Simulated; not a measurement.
# Pt2F: one candidate structure, part 2 of 3

Where does Pt2F go from the start given, anti-CaC2 type (I4/mmm, No. 139)?

DFT PBE, scalar-relativistic, plane waves, PAW. The steps go on from the part before.

## 3. Coarse relaxation

Contents of input.yaml:

```yaml
crystal:
  lattice:
    - [-1.8745160727, 1.8745160727, 3.0743991115]
    - [1.8745160727, -1.8745160727, 3.0743991115]
    - [1.8745160727, 1.8745160727, -3.0743991115]
  atoms:
    - { symbol: Pt, position: [0.593, 0.593, 0.0] }
    - { symbol: Pt, position: [0.407, 0.407, 0.0] }
    - { symbol: F, position: [0.0, 0.0, 0.0] }
basis:
  ecutwfc: 420
kpoints:
  mp_grid: { grid: [6, 6, 6] }
hamiltonian:
  xc: pbe
scf:
  occupations: { method: gaussian, width: 0.1 }
  lower_state_search: "off"
output:
  forces: true
  stress: true
  eigenvalues: true
relax:
  adjacent_minimum: "off"
  f_tol: 0.04
  max_steps: 70
  cell: { stress_tol: 0.4 }
```

Run with:

```console
> dft run input.yaml --threads 1 --pin off --max-ram 2560MiB --backend cpu --events-out ev --progress --plain --runs-dir out
```

The log of the run:

```text
Warning: RAYON_NUM_THREADS=1 ignored (pool sized by the plan → 1); use --threads N
Engine: dft, aarch64-unknown-linux-gnu
Pseudopotentials: kind: paw
Pseudopotential: Pt, paw, valence charge 18, recommended cutoff 420 eV (normal), Pt.paw
Pseudopotential: F, paw, valence charge 7, recommended cutoff 420 eV (normal), F.paw
Functional definition: PBE
  parameter kappa = 0.804
  parameter beta = 0.06672455060314922
  exchange = pbe_x(kappa = kappa, mu = beta*pi^2/3)
  correlation = pbe_c(beta = beta)
Crystal: 3 atoms, lattice volume = 43.211 Å³
Basis set: ecut = 420 eV, 831 PW (Γ), exchange–correlation on 60×60×60 points (8 copies of the dense FFT grid, shifted against one another)
Bands: 26, of which v1, the nominal top of the filled ones, is band 22 counted from 1 (21 counted from 0)
Symmetry: 16 space group operations
Space group: I4/mmm (ITA 139), of the structure as read, at distance tolerance 3.5e-5 Å
k-points: 30 of 216
Non-local potential: Pt, projectors of the file, l = 0: 3, l = 1: 2, l = 2: 2, l = 3: 1
Non-local potential: F, projectors of the file, l = 0: 2, l = 1: 2, l = 2: 1
PAW form: soft (Blöchl's): semilocal exchange-correlation on the pseudo side does not see the compensation charge
PAW one-centre angular grid: Pt, 590 points (default); XC on 64 Gauss nodes
PAW one-centre angular grid: F, 110 points (default); XC on 64 Gauss nodes
Initial density: superposition of atomic densities (neutral atoms: chi_scale 0, normalization atom), corrected by the library's trained network
Initial wavefunctions: pseudopotential atomic-orbital guess
Functional: x = pbe(κ = 0.804, μ = 0.2195149727645171), c = pbe(β = 0.06672455060314922)
SCF iter   1: F=—  HF=-25697.246107 eV  |F-HF|=—  |Δ(HF+E_count)|=         —  Δρ=6.91e-1  dr2=9.45e1  ethr=1.77e-3  ⟨swp⟩=6.8  Hψ=4195  notcnv=0
preconditioner: auto → LDOS  [insulator: Δε(μ)=0.111 eV  Ē_g=16.235 eV  σ=0.100 eV  W_gap=0.55  n_scr=14 (ndim 8)  ℏωp=29.4 eV  f_vac=0.141  D(μ)=1.96/eV (n_scr^D=14)  ε∞_Penn≈4.3  β→1.0]
SCF iter   2: F=—  HF=-25663.867886 eV  |F-HF|=—  |Δ(HF+E_count)|=    3.34e1  Δρ=2.00e-1  dr2=8.89e0  ethr=1.77e-3  ⟨swp⟩=4.9  Hψ=2804  notcnv=0  defer=8
SCF iter   3: F=—  HF=-25663.068417 eV  |F-HF|=—  |Δ(HF+E_count)|=   7.99e-1  Δρ=5.80e-2  dr2=8.75e-1  ethr=1.77e-3  ⟨swp⟩=4.2  Hψ=2122  notcnv=0  defer=5
SCF iter   4: F=—  HF=-25662.860014 eV  |F-HF|=—  |Δ(HF+E_count)|=   2.08e-1  Δρ=1.13e-2  dr2=3.52e-2  ethr=1.77e-3  ⟨swp⟩=3.0  Hψ=1669  notcnv=0  defer=6
SCF iter   5: F=—  HF=-25662.859960 eV  |F-HF|=—  |Δ(HF+E_count)|=   5.36e-5  Δρ=3.21e-3  dr2=2.49e-3  ethr=8.18e-5  ⟨swp⟩=2.0  Hψ=1349  notcnv=0  defer=6
SCF iter   6: F=—  HF=-25662.861531 eV  |F-HF|=—  |Δ(HF+E_count)|=   1.57e-3  Δρ=1.05e-3  dr2=2.31e-4  ethr=5.79e-6  ⟨swp⟩=2.0  Hψ=1148  notcnv=0  defer=6
SCF iter   7: F=—  HF=-25662.861807 eV  |F-HF|=—  |Δ(HF+E_count)|=   2.76e-4  Δρ=2.11e-4  dr2=9.37e-6  ethr=5.36e-7  ⟨swp⟩=2.0  Hψ=1091  notcnv=0  defer=6
SCF iter   8: F=—  HF=-25662.861806 eV  |F-HF|=—  |Δ(HF+E_count)|=   1.04e-6  Δρ=4.70e-5  dr2=7.29e-7  ethr=2.18e-8  ⟨swp⟩=2.0  Hψ=1094  notcnv=0  defer=6
SCF iter   9: F=-25662.861806 eV  HF=-25662.861806 eV  |F-HF|=6.44e-9  |Δ(HF+E_count)|=   1.15e-7  Δρ=7.58e-6  dr2=2.61e-8  ethr=2.33e-10  ⟨swp⟩=7.7  Hψ=3928  notcnv=0
SCF 1 converged in 9 iterations: F = -25662.861806 eV  dr2 = 2.61e-8
relax step   1: F+E_penalty+E_count = -25662.86180581 eV  Δ(F+E_penalty+E_count) = +0.000e0 eV  max|allowed force component| = 8.896e2 eV/Å  Δτ_max = 0.0000 Å  P = +1267.632 GPa  Ω = 43.211 Å³  (9 SCF iters, dr2 threshold 1.00e-7 eV, accepted)
Crystal: 3 atoms, lattice volume = 44.003 Å³
Basis set: ecut = 420 eV, 855 PW (Γ), exchange–correlation on 60×60×60 points (8 copies of the dense FFT grid, shifted against one another)
Initial density: handed on by an earlier stage of this run
Initial wavefunctions: those handed on with the density
SCF iter   1: F=—  HF=-25824.833734 eV  |F-HF|=—  |Δ(HF+E_count)|=         —  Δρ=1.66e-1  dr2=3.66e0  ethr=3.10e-3  ⟨swp⟩=5.6  Hψ=3704  notcnv=0
preconditioner: auto → Kerker (q_TF=auto, 2.718 Å⁻¹)  [metal: Δε(μ)=0.036 eV  Ē_g=11.432 eV  σ=0.100 eV  W_gap=0.20  n_scr=14 (ndim 8)  ℏωp=29.1 eV  f_vac=0.000  D(μ)=2.29/eV (n_scr^D=14)]
SCF iter   2: F=—  HF=-25824.736675 eV  |F-HF|=—  |Δ(HF+E_count)|=   9.71e-2  Δρ=8.75e-2  dr2=1.02e0  ethr=3.10e-3  ⟨swp⟩=2.2  Hψ=1747  notcnv=0  defer=4
preconditioner: auto → none  [insulator: Δε(μ)=0.119 eV  Ē_g=11.463 eV  σ=0.100 eV  W_gap=0.60  n_scr=14 (ndim 8)  ℏωp=29.1 eV  f_vac=0.000  D(μ)=1.50/eV (n_scr^D=14)  ε∞_Penn≈7.4]
SCF iter   3: F=—  HF=-25824.719983 eV  |F-HF|=—  |Δ(HF+E_count)|=   1.67e-2  Δρ=1.15e-2  dr2=2.95e-2  ethr=2.36e-3  ⟨swp⟩=2.1  Hψ=1610  notcnv=0  defer=4
SCF iter   4: F=—  HF=-25824.717003 eV  |F-HF|=—  |Δ(HF+E_count)|=   2.98e-3  Δρ=2.57e-3  dr2=1.88e-3  ethr=6.86e-5  ⟨swp⟩=2.0  Hψ=1470  notcnv=0  defer=6
SCF iter   5: F=—  HF=-25824.717559 eV  |F-HF|=—  |Δ(HF+E_count)|=   5.56e-4  Δρ=1.28e-3  dr2=8.58e-4  ethr=4.37e-6  ⟨swp⟩=2.1  Hψ=1219  notcnv=0  defer=6
SCF iter   6: F=—  HF=-25824.717350 eV  |F-HF|=—  |Δ(HF+E_count)|=   2.09e-4  Δρ=1.35e-4  dr2=5.22e-6  ethr=2.00e-6  ⟨swp⟩=2.0  Hψ=1154  notcnv=0  defer=6
SCF iter   7: F=—  HF=-25824.717352 eV  |F-HF|=—  |Δ(HF+E_count)|=   2.36e-6  Δρ=2.54e-5  dr2=2.16e-7  ethr=6.98e-10  ⟨swp⟩=4.6  Hψ=3783  notcnv=0
SCF iter   8: F=-25824.717353 eV  HF=-25824.717353 eV  |F-HF|=1.02e-8  |Δ(HF+E_count)|=   3.25e-8  Δρ=6.95e-6  dr2=1.66e-8  ethr=5.01e-10  ⟨swp⟩=2.0  Hψ=2697  notcnv=0
SCF 2 converged in 8 iterations: F = -25824.717353 eV  dr2 = 1.66e-8
relax step   2: F+E_penalty+E_count = -25824.71735252 eV  Δ(F+E_penalty+E_count) = -1.619e2 eV  max|allowed force component| = 1.214e2 eV/Å  Δτ_max = 0.1950 Å  P = +241.770 GPa  Ω = 44.003 Å³  energy of the carried Pulay correction = -1.892e-2 eV  (8 SCF iters, dr2 threshold 3.00e-7 eV, accepted)
Crystal: 3 atoms, lattice volume = 46.708 Å³
Basis set: ecut = 420 eV, 911 PW (Γ), exchange–correlation on 60×60×60 points (8 copies of the dense FFT grid, shifted against one another)
iter 1 solved again at ethr=1.77e-4 eV; its pass at ethr=3.10e-3 eV (dr2=7.62e-2 eV) is discarded
SCF iter   1: F=—  HF=-25833.359360 eV  |F-HF|=—  |Δ(HF+E_count)|=         —  Δρ=1.86e-2  dr2=7.34e-2  ethr=1.77e-4  ⟨swp⟩=1.0  Hψ=3858  notcnv=0
preconditioner: auto → Kerker (q_TF=auto, 2.691 Å⁻¹)  [metal: Δε(μ)=0.063 eV  Ē_g=10.509 eV  σ=0.100 eV  W_gap=0.33  n_scr=14 (ndim 8)  ℏωp=28.2 eV  f_vac=0.000  D(μ)=2.13/eV (n_scr^D=14)]
SCF iter   2: F=—  HF=-25833.351969 eV  |F-HF|=—  |Δ(HF+E_count)|=   7.39e-3  Δρ=9.19e-3  dr2=1.75e-2  ethr=1.71e-4  ⟨swp⟩=1.2  Hψ=831  notcnv=0
SCF iter   3: F=—  HF=-25833.349247 eV  |F-HF|=—  |Δ(HF+E_count)|=   2.72e-3  Δρ=1.98e-3  dr2=2.24e-3  ethr=4.06e-5  ⟨swp⟩=2.9  Hψ=1516  notcnv=0
SCF iter   4: F=—  HF=-25833.348927 eV  |F-HF|=—  |Δ(HF+E_count)|=   3.20e-4  Δρ=1.14e-3  dr2=6.18e-4  ethr=5.21e-6  ⟨swp⟩=2.0  Hψ=1140  notcnv=0
SCF iter   5: F=—  HF=-25833.348855 eV  |F-HF|=—  |Δ(HF+E_count)|=   7.18e-5  Δρ=4.69e-4  dr2=1.20e-4  ethr=1.44e-6  ⟨swp⟩=2.3  Hψ=984  notcnv=0
SCF iter   6: F=—  HF=-25833.348823 eV  |F-HF|=—  |Δ(HF+E_count)|=   3.19e-5  Δρ=1.18e-4  dr2=7.25e-6  ethr=2.80e-7  ⟨swp⟩=2.8  Hψ=1122  notcnv=0
SCF iter   7: F=-25833.348824 eV  HF=-25833.348824 eV  |F-HF|=6.10e-8  |Δ(HF+E_count)|=   3.39e-7  Δρ=2.49e-5  dr2=2.87e-7  ethr=6.98e-10  ⟨swp⟩=3.4  Hψ=3344  notcnv=0
the search or the solves at the SCF's close seem to have found levels that the self-consistency loop had missed (the run counts 1). By its estimate they hold under 1e-12 electrons; where the run keeps them, the occupations were computed again with them
SCF 3 converged in 7 iterations: F = -25833.348824 eV  dr2 = 2.87e-7
relax step   3: F+E_penalty+E_count = -25833.34882352 eV  Δ(F+E_penalty+E_count) = -8.631e0 eV  max|allowed force component| = 8.128e1 eV/Å  Δτ_max = 0.0121 Å  P = +156.030 GPa  Ω = 46.708 Å³  energy of the carried Pulay correction = -8.109e-2 eV  (7 SCF iters, dr2 threshold 3.00e-7 eV, accepted)
[... from here on, the SCF cycles and remarks between the steps are left out ...]
relax step   4: F+E_penalty+E_count = -25843.04508929 eV  Δ(F+E_penalty+E_count) = -9.696e0 eV  max|allowed force component| = 3.658e1 eV/Å  Δτ_max = 0.0461 Å  P = +64.641 GPa  Ω = 50.064 Å³  energy of the carried Pulay correction = -1.532e-1 eV  (7 SCF iters, dr2 threshold 3.00e-7 eV, accepted)
relax step   5: F+E_penalty+E_count = -25846.97927473 eV  Δ(F+E_penalty+E_count) = -3.934e0 eV  max|allowed force component| = 1.873e1 eV/Å  Δτ_max = 0.0462 Å  P = +26.051 GPa  Ω = 51.505 Å³  energy of the carried Pulay correction = -1.826e-1 eV  (8 SCF iters, dr2 threshold 3.00e-7 eV, accepted)
relax step   6: F+E_penalty+E_count = -25849.23297054 eV  Δ(F+E_penalty+E_count) = -2.254e0 eV  max|allowed force component| = 9.214e0 eV/Å  Δτ_max = 0.0545 Å  P = +5.966 GPa  Ω = 50.161 Å³  energy of the carried Pulay correction = -1.552e-1 eV  (7 SCF iters, dr2 threshold 3.00e-7 eV, accepted)
relax step   7: F+E_penalty+E_count = -25850.51662974 eV  Δ(F+E_penalty+E_count) = -1.284e0 eV  max|allowed force component| = 4.284e0 eV/Å  Δτ_max = 0.0620 Å  P = +0.185 GPa  Ω = 46.319 Å³  energy of the carried Pulay correction = -7.237e-2 eV  (7 SCF iters, dr2 threshold 3.00e-7 eV, accepted)
relax step   8: F+E_penalty+E_count = -25851.14692265 eV  Δ(F+E_penalty+E_count) = -6.303e-1 eV  max|allowed force component| = 1.838e0 eV/Å  Δτ_max = 0.0944 Å  P = +8.299 GPa  Ω = 43.683 Å³  energy of the carried Pulay correction = -1.131e-2 eV  (7 SCF iters, dr2 threshold 3.00e-7 eV, accepted)
relax step   9: F+E_penalty+E_count = -25851.23577403 eV  Δ(F+E_penalty+E_count) = -8.885e-2 eV  max|allowed force component| = 9.929e-1 eV/Å  Δτ_max = 0.0459 Å  P = +10.646 GPa  Ω = 43.786 Å³  energy of the carried Pulay correction = -1.377e-2 eV  (6 SCF iters, dr2 threshold 3.00e-7 eV, accepted)
relax step  10: F+E_penalty+E_count = -25851.29065486 eV  Δ(F+E_penalty+E_count) = -5.488e-2 eV  max|allowed force component| = 1.538e-1 eV/Å  Δτ_max = 0.0517 Å  P = -1.173 GPa  Ω = 47.079 Å³  energy of the carried Pulay correction = -8.931e-2 eV  (6 SCF iters, dr2 threshold 3.00e-7 eV, accepted)
relax step  11: F+E_penalty+E_count = -25851.30410670 eV  Δ(F+E_penalty+E_count) = -1.345e-2 eV  max|allowed force component| = 8.473e-2 eV/Å  Δτ_max = 0.0110 Å  P = -0.038 GPa  Ω = 46.585 Å³  energy of the carried Pulay correction = -7.833e-2 eV  (6 SCF iters, dr2 threshold 3.00e-7 eV, accepted)
relax step  12: F+E_penalty+E_count = -25851.30303263 eV  Δ(F+E_penalty+E_count) = +1.074e-3 eV  max|allowed force component| = 4.317e-3 eV/Å  Δτ_max = 0.0034 Å  P = -0.085 GPa  Ω = 46.652 Å³  energy of the carried Pulay correction = -7.984e-2 eV  (6 SCF iters, dr2 threshold 3.00e-7 eV, accepted)
relax step  13: F+E_penalty+E_count = -25851.32908811 eV  Δ(F+E_penalty+E_count) = -2.606e-2 eV  max|allowed force component| = 1.204e-2 eV/Å  Δτ_max = 0.0000 Å  P = -2.475 GPa  Ω = 46.652 Å³  stress off target by 3.01e0 GPa  SCF on the basis re-selected at this cell (its energy is not comparable with the rows above)  (6 SCF iters)
relax step  14: F+E_penalty+E_count = -25851.33939813 eV  Δ(F+E_penalty+E_count) = -1.031e-2 eV  max|allowed force component| = 7.215e-2 eV/Å  Δτ_max = 0.0009 Å  P = -0.310 GPa  Ω = 45.812 Å³  energy of the carried Pulay correction = +1.853e-3 eV  (6 SCF iters, dr2 threshold 3.00e-7 eV, accepted)
relax step  15: F+E_penalty+E_count = -25851.34005391 eV  Δ(F+E_penalty+E_count) = -6.558e-4 eV  max|allowed force component| = 3.138e-4 eV/Å  Δτ_max = 0.0032 Å  P = -0.088 GPa  Ω = 45.748 Å³  energy of the carried Pulay correction = +1.954e-3 eV  (6 SCF iters, dr2 threshold 3.00e-7 eV, accepted)
iter 1 solved again at ethr=4.57e-8 eV; its pass at ethr=3.10e-3 eV (dr2=1.97e-5 eV) is discarded
SCF iter   1: F=—  HF=-25851.338382 eV  |F-HF|=—  |Δ(HF+E_count)|=         —  Δρ=1.49e-4  dr2=1.55e-6  ethr=4.57e-8  ⟨swp⟩=3.0  Hψ=4975  notcnv=0
preconditioner: auto → none  [insulator: Δε(μ)=0.146 eV  Ē_g=9.312 eV  σ=0.100 eV  W_gap=0.68  n_scr=14 (ndim 8)  ℏωp=28.5 eV  f_vac=0.007  D(μ)=1.58/eV (n_scr^D=14)  ε∞_Penn≈10.4]
SCF iter   2: F=—  HF=-25851.338419 eV  |F-HF|=—  |Δ(HF+E_count)|=   3.77e-5  Δρ=6.18e-5  dr2=2.19e-7  ethr=3.60e-9  ⟨swp⟩=2.0  Hψ=1122  notcnv=0
SCF iter   3: F=—  HF=-25851.338420 eV  |F-HF|=—  |Δ(HF+E_count)|=   3.44e-7  Δρ=1.21e-5  dr2=8.42e-9  ethr=5.10e-10  ⟨swp⟩=2.1  Hψ=1024  notcnv=0
iter 4 did not close the SCF: its close was put off for the readings that it lacked (scf_convergence_deferred on its scf_iter line)
SCF iter   4: F=-25851.338420 eV  HF=-25851.338420 eV  |F-HF|=2.26e-10  |Δ(HF+E_count)|=   1.94e-8  Δρ=9.89e-7  dr2=4.53e-10  ethr=1.96e-11  ⟨swp⟩=2.0  Hψ=1150  notcnv=0
iter 5 did not close the SCF: its close was put off for the readings that it lacked (scf_convergence_deferred on its scf_iter line)
SCF iter   5: F=-25851.338420 eV  HF=-25851.338420 eV  |F-HF|=3.64e-12  |Δ(HF+E_count)|=  4.73e-11  Δρ=3.87e-7  dr2=3.22e-11  ethr=1.05e-12  ⟨swp⟩=2.0  Hψ=1162  notcnv=0
SCF iter   6: F=-25851.338420 eV  HF=-25851.338420 eV  |F-HF|=7.28e-12  |Δ(HF+E_count)|=  2.18e-11  Δρ=9.54e-8  dr2=1.80e-12  ethr=1.00e-12  ⟨swp⟩=2.0  Hψ=2044  notcnv=0
SCF 16 converged in 6 iterations: F = -25851.338420 eV  dr2 = 1.80e-12
relax step  16: F+E_penalty+E_count = -25851.33841980 eV  Δ(F+E_penalty+E_count) = +1.634e-3 eV  max|allowed force component| = 4.731e-4 eV/Å  Δτ_max = 0.0000 Å  P = -0.150 GPa  Ω = 45.748 Å³  stress off target by 2.28e-1 GPa  SCF on the basis re-selected at this cell (its energy is not comparable with the rows above)  (6 SCF iters)
basis re-selected at this cell: Δ(F+E_penalty+E_count) = +1.634e-3 eV, ΔP = -0.062 GPa vs the last step (what re-selecting the basis moved, of the pressure what is left beyond the Pulay correction that the steps carried, after the strain that the cell walked since its last selection, with what the two solves' SCF thresholds leave and, on support functions, any second-order correction that the steps lacked; it is no measure of the basis error at this ecutwfc). This SCF's stress stands 2.28e-1 GPa from its target on what of the cell is left free (relax.cell.stress_tol is 4.00e-1 GPa) and its largest allowed force component is 4.73e-4 eV/Å (relax.f_tol is 4.00e-2 eV/Å): within both
SCF converged after 6 iterations
Free energy (F): -25851.338420 eV
Harris-Foulkes:  -25851.338420 eV  (|F-HF|=7.28e-12)
Internal energy: -25851.330502 eV  (E = F + TS)
E sigma→0 (E₀):  -25851.334461 eV
Entropy (-TS):   -0.007918 eV (-2.639 meV/atom)
Fermi energy:    15.306709 eV
--- Per-component energies (eV) ---
  E_band       = -492.813149
  E_kinetic    = 1478.197894
  E_local      = -4217.320257  (includes V_loc(G=0)·N_el)
  E_nonlocal   = 475.642320
  E_hartree    = 1558.793215
  E_xc         = -599.863632
  E_vxc        = -703.164333  (∫ρ·V_xc dr)
  E_paw        = -19108.790838  (= ΣΔE_a)
  E_vpaw       = -643.757687  (= ΣTr[D̂ρ^β])
  E_aug_tail   = 0.002450  (compensation charges beyond the density's cutoff)
  E_ewald      = -5437.991654
  E_smearing   = -0.007918  (= −TS)
  E_closure    = -0.000000  (closes the sum)
  Σ components = -25851.338420   (vs F -25851.338420, Δ=0.00e0)
--- Forces (eV/Å), atoms counted from 1 ---
  atom   1  Pt     0.00000000     0.00000000    -0.00047311
  atom   2  Pt     0.00000000     0.00000000     0.00047311
  atom   3  F     -0.00000000    -0.00000000    -0.00000000
  max |Σ_I F_I| component: 3.47e-17 eV/Å
--- Stress (GPa, compression-positive) ---
       -0.111522       0.000000      -0.000000
        0.000000      -0.111522      -0.000000
       -0.000000      -0.000000      -0.227515
  P = ⅓ Tr σ = -0.1502 GPa (-1.502 kbar)
--- Band table (eV; the first three rows and the last of 30) ---
  k-point 0: bands = ["-82.8025", "-82.7587", "-37.2866", "-37.0692", "-37.0305", "-37.0305", "-36.7890", "-36.7890", "-8.2113", "8.1959", "9.0707", "9.7749", "9.7749", "10.6825", "10.9177", "11.6747", "13.6948", "13.6948", "13.7256", "13.7256", "14.5573", "16.0479", "16.2365", "24.5655", "24.5655", "24.8018"]
  k-point 1: bands = ["-82.7984", "-82.7627", "-37.2903", "-37.0857", "-37.0399", "-36.9441", "-36.8599", "-36.7834", "-8.1858", "8.2592", "8.8603", "9.5375", "10.3817", "11.1523", "11.5361", "12.2247", "12.6746", "13.4104", "13.7020", "13.7550", "14.4796", "15.7587", "16.3301", "23.2091", "23.3936", "24.5087"]
  k-point 2: bands = ["-82.7903", "-82.7706", "-37.2911", "-37.0791", "-37.0588", "-37.0073", "-36.8102", "-36.7721", "-8.1405", "8.3268", "9.1447", "9.5216", "10.9028", "11.5604", "11.5655", "12.3267", "12.6337", "13.7178", "13.8763", "14.0842", "14.3857", "15.1370", "16.3623", "20.7626", "21.2838", "22.8503"]
  k-point 29: bands = ["-82.7908", "-82.7704", "-37.2823", "-37.0768", "-37.0505", "-37.0505", "-36.7691", "-36.7691", "-8.1411", "7.6399", "10.3150", "10.5838", "10.6496", "10.6496", "11.1078", "11.5475", "12.7720", "12.7720", "13.6059", "13.6059", "14.9907", "15.4956", "15.7717", "18.9646", "23.0434", "23.0434"]
--- Relaxed structure (14 steps of the walk, 14 accepted, 2 SCFs on fresh bases) ---
  F+E_penalty+E_count = -25851.33841980 eV   max|allowed force component| = 4.731e-4 eV/Å   (the final SCF, on the basis selected at the relaxed cell)
  cell:  # Å, volume = 45.7476 Å³
    - [-1.8178688819278177, 1.8178688819278177, 3.460853524218637]
    - [1.8178688819278177, -1.8178688819278177, 3.460853524218637]
    - [1.8178688819278177, 1.8178688819278177, -3.460853524218637]
  atoms:
    - { symbol: Pt, position: [0.6902275870957671, 0.6902275870957671, 1.928039847644145e-34] }
    - { symbol: Pt, position: [0.3097724129042328, 0.3097724129042328, -1.636525546271784e-35] }
    - { symbol: F, position: [4.325901149075814e-18, 4.325901149075814e-18, 1.7924802573448887e-34] }
```

It took 34 s on 1 thread of Arm Neoverse V2, shared host; peak memory 0.33 GiB.

Relaxation path:

| step | E - E(step 1) (eV/cell) | largest force component (eV/Å) | pressure (GPa) | volume (Å³) |
| --- | --- | --- | --- | --- |
| 1 | 0.0000 | 889.6432 | 1267.63 | 43.21 |
| 2 | -161.8555 | 121.3914 | 241.77 | 44.00 |
| 3 | -170.4870 | 81.2823 | 156.03 | 46.71 |
| 4 | -180.1833 | 36.5768 | 64.64 | 50.06 |
| 5 | -184.1175 | 18.7335 | 26.05 | 51.50 |
| 6 | -186.3712 | 9.2139 | 5.97 | 50.16 |
| 7 | -187.6548 | 4.2842 | 0.19 | 46.32 |
| 8 | -188.2851 | 1.8384 | 8.30 | 43.68 |
| 9 | -188.3740 | 0.9929 | 10.65 | 43.79 |
| 10 | -188.4288 | 0.1538 | -1.17 | 47.08 |
| 11 | -188.4423 | 0.0847 | -0.04 | 46.58 |
| 12 | -188.4412 | 0.0043 | -0.08 | 46.65 |
| 13 | -188.4673 | 0.0120 | -2.48 | 46.65 |
| 14 | -188.4776 | 0.0722 | -0.31 | 45.81 |
| 15 | -188.4782 | 0.0003 | -0.09 | 45.75 |
| 16 | -188.4766 | 0.0005 | -0.15 | 45.75 |

Step 1 is the start. Steps 13, 16 each repeat the geometry before them on a plane-wave basis chosen anew, so the energy can jump there without any move. The walk judges its steps with a correction for the finite basis (Pulay term) that this column leaves out, so accepted steps can climb here and lower ones be refused.

Lengths and angles in the start's conventional setting:

|  | before | after | change |
| --- | --- | --- | --- |
| a (Å) | 3.749 | 3.636 | -3.0 % |
| b (Å) | 3.749 | 3.636 | -3.0 % |
| c (Å) | 6.149 | 6.922 | +12.6 % |
| volume (Å³/atom) | 14.40 | 15.25 | +5.9 % |
| shortest distance (Å) | 1.144 | 2.144 | +87.5 % |
| space group (0.01 Å) | I4/mmm | I4/mmm | same |

Forces and stress were held to the start's 16 operations: a distortion of lower symmetry was not tested.

(Part 2 of 3 ends here.)
